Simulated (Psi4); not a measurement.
# CH6AlFSi (SMILES C[SiH2][AlH][F]) at PBE/6-311+G(d,p) (density fitting with cc-pvdz-jkfit, sweep point 2)

Aim: the vertical electron affinity of CH6AlFSi at PBE/6-311+G** (density fitting with cc-pvdz-jkfit, sweep point 2), from 2 runs. 

Program for the calculation: Psi4 1.11.

4 further runs of the same task are left out: 4 that didn't finish. Runs told in other sessions of the task aren't counted.

## 1. Starting point

CH6AlFSi: 10 atoms, total charge 0, spin state singlet. SMILES: `C[SiH2][AlH][F]`. Geometry: relaxed at PBE0-D4/def2-TZVP. This is one conformer, not always the lowest.

Bond lengths: C1–Si2 1.882 Å, Si2–Al3 2.453 Å, Al3–F4 1.655 Å, C1–H5 1.092 Å, C1–H6 1.092 Å, C1–H7 1.092 Å, Si2–H8 1.493 Å, Si2–H9 1.493 Å, Al3–H10 1.586 Å. Some angles: C1–Si2–Al3 113.1°, Si2–Al3–F4 117.3°, C1–Si2–H8 109.7°, C1–Si2–H9 109.6°, Al3–Si2–H8 109.0°, Al3–Si2–H9 108.9°, Si2–C1–H5 110.6°, Si2–C1–H6 111.0°, Si2–C1–H7 111.0°, Si2–Al3–H10 127.4°.

## 2. The energy at PBE/6-311+G(d,p) (density fitting with cc-pvdz-jkfit, sweep point 2)

File calc.inp:

```
memory 1600 mb

molecule molecule1 {
  C      0.209300     1.522100    -0.549700
  Si    -0.487300     0.185700     0.578100
  Al     0.320500    -2.061900     0.018500
  F     -0.271300    -3.324400     0.910100
  H     -0.171000     2.504900    -0.262800
  H     -0.069900     1.340800    -1.589900
  H      1.299800     1.551100    -0.495300
  H     -1.978700     0.198000     0.509600
  H     -0.129200     0.490400     1.995500
  H      1.361100    -2.457900    -1.111000
  symmetry c1
}

set basis 6-311+G**
set puream true
set scf_type df
set dft_radial_points 99
set dft_spherical_points 590
set df_basis_scf cc-pvdz-jkfit

e_tot = energy("pbe")
```

The run is started by

```sh
psi4 calc.inp calc.out -n 1
```

calc.out, shortened:

```text
[...]
  Running in c1 symmetry.
[...]
  Nuclear repulsion =  191.941246076337649
[...]
  Multiplicity = 1
[...]
  Nalpha       = 24
  Nbeta        = 24
[...]
    Number of basis functions: 140
[...]
   @DF-RKS iter   1:  -672.63621236290203   -2.76439e-01   7.77853e-03 ADIIS/DIIS
[...]
   @DF-RKS iter   9:  -673.15473423194737   -7.08924e-08   6.09064e-07 DIIS
[...]
    Orbital Energies [Eh]
    ---------------------
    Doubly Occupied:
       1A    -65.382089     2A    -55.383779     3A    -24.213728
       4A     -9.877811     5A     -5.042143     6A     -3.946809
       7A     -3.452205     8A     -3.452108     9A     -3.451741
      10A     -2.554582    11A     -2.548115    12A     -2.544595
      13A     -1.043980    14A     -0.643482    15A     -0.468711
      16A     -0.404483    17A     -0.376110    18A     -0.374142
      19A     -0.350023    20A     -0.349024    21A     -0.318415
      22A     -0.301536    23A     -0.297591    24A     -0.238262
[...]
  @DF-RKS Final Energy:  -673.15473423194737
   => Energetics <=
    Nuclear Repulsion Energy =            191.9412460763376487
    One-Electron Energy =               -1315.4513947367031506
    Two-Electron Energy =                 507.6517880039439206
    DFT Exchange-Correlation Energy =     -57.2963735755257559
    Empirical Dispersion Energy =           0.0000000000000000
    VV10 Nonlocal Energy =                  0.0000000000000000
    Total Energy =                       -673.1547342319473728
[...]
 Multipole Moments:
 ------------------------------------------------------------------------------------
     Multipole            Electronic (a.u.)      Nuclear  (a.u.)        Total (a.u.)
 ------------------------------------------------------------------------------------
 L = 1.  Multiply by 2.5417464519 to convert [e a0] to [Debye]
 Dipole X            :         -0.2904073            0.5408093            0.2504020
 Dipole Y            :        -11.4393356           12.2152278            0.7758922
 Dipole Z            :          2.4050501           -2.8410286           -0.4359785
 Magnitude           :                                                    0.9245470
[...]
```

Wall time 20 s (1 thread of Intel Xeon 6975P-C (Granite Rapids), shared host); peak memory 1.1 GiB.

## 3. The doublet anion, same level

File ch6alfsi.inp:

```
memory 1600 mb

molecule mol {
  -1 2
  C      0.209300     1.522100    -0.549700
  Si    -0.487300     0.185700     0.578100
  Al     0.320500    -2.061900     0.018500
  F     -0.271300    -3.324400     0.910100
  H     -0.171000     2.504900    -0.262800
  H     -0.069900     1.340800    -1.589900
  H      1.299800     1.551100    -0.495300
  H     -1.978700     0.198000     0.509600
  H     -0.129200     0.490400     1.995500
  H      1.361100    -2.457900    -1.111000
  units angstrom
  symmetry c1
}

set {
  basis                6-311+G**
  reference            uks
  puream               true
  scf_type             df
  dft_radial_points    99
  dft_spherical_points 590
  df_basis_scf         cc-pvdz-jkfit
  maxiter              100
}

energy('pbe')
print_variables()
```

The run is started by

```sh
psi4 ch6alfsi.inp ch6alfsi.out -n 1
```

ch6alfsi.out, shortened:

```text
[...]
  Running in c1 symmetry.
[...]
  Nuclear repulsion =  191.941246076337649
[...]
  Multiplicity = 2
[...]
  Nalpha       = 25
  Nbeta        = 24
[...]
    Number of basis functions: 140
[...]
   @DF-UKS iter   1:  -672.55625853484253   -1.96485e-01   8.07917e-03 DIIS/ADIIS
[...]
   @DF-UKS iter  10:  -673.16536413487711   -6.85872e-08   6.98584e-07 DIIS
[...]
   @S^2 Observed:                7.536378809E-01
[...]
    Orbital Energies [Eh]
    ---------------------
    Alpha Occupied:
       1A    -65.219092     2A    -55.169762     3A    -24.027197
       4A     -9.737501     5A     -4.878098     6A     -3.733963
       7A     -3.288525     8A     -3.288433     9A     -3.287072
      10A     -2.339023    11A     -2.336441    12A     -2.333407
      13A     -0.860323    14A     -0.502969    15A     -0.308069
      16A     -0.236875    17A     -0.235914    18A     -0.220979
      19A     -0.168945    20A     -0.168227    21A     -0.148709
      22A     -0.145199    23A     -0.134643    24A     -0.059985
      25A      0.066406
    Alpha Virtual:
[...]
  @DF-UKS Final Energy:  -673.16536413487711
   => Energetics <=
    Nuclear Repulsion Energy =            191.9412460763376487
    One-Electron Energy =               -1323.8241756886893654
    Two-Electron Energy =                 516.1922883823510801
    DFT Exchange-Correlation Energy =     -57.4747229048763870
    Empirical Dispersion Energy =           0.0000000000000000
    VV10 Nonlocal Energy =                  0.0000000000000000
    Total Energy =                       -673.1653641348771089
  UHF NO Occupations:
  HONO-2 :   23  A 1.9998549
  HONO-1 :   24  A 1.9984188
[...]
 Multipole Moments:
 ------------------------------------------------------------------------------------
     Multipole            Electronic (a.u.)      Nuclear  (a.u.)        Total (a.u.)
 ------------------------------------------------------------------------------------
 L = 1.  Multiply by 2.5417464519 to convert [e a0] to [Debye]
 Dipole X            :         -0.9244221            0.5408093           -0.3836128
 Dipole Y            :        -10.4600026           12.2152278            1.7552251
 Dipole Z            :          2.9994198           -2.8410286            0.1583911
 Magnitude           :                                                    1.8036246
[...]
```

Wall time 31 s (1 thread of Intel Xeon 6975P-C (Granite Rapids), shared host); peak memory 1.1 GiB.

## 4. Outcome

At PBE/6-311+G** (density fitting with cc-pvdz-jkfit, sweep point 2):

| quantity | value |
| --- | --- |
| singlet CH6AlFSi: total energy | -673.15473 Eh |
| singlet CH6AlFSi: dipole moment | 2.35 D |
| singlet CH6AlFSi: HOMO energy | -6.48 eV |
| singlet CH6AlFSi: LUMO energy | -2.44 eV |
| singlet CH6AlFSi: HOMO–LUMO gap | 4.04 eV |
| doublet anion: total energy | -673.16536 Eh |
| doublet anion: HOMO energy (highest over α and β) | 1.81 eV |
| doublet anion: LUMO energy (lowest over α and β) | 2.36 eV |
| doublet anion: ⟨S²⟩ | 0.754 |
| vertical electron affinity (to the doublet anion) | 0.289 eV |

What this shows: At fixed nuclei the extra electron is bound by 0.29 eV (27.9 kJ/mol). The HOMO (doublet anion) lies at positive energy, 1.81 eV, from the functional's self-interaction, a short basis or an electron that isn't bound; only total energies against the neutral tell.
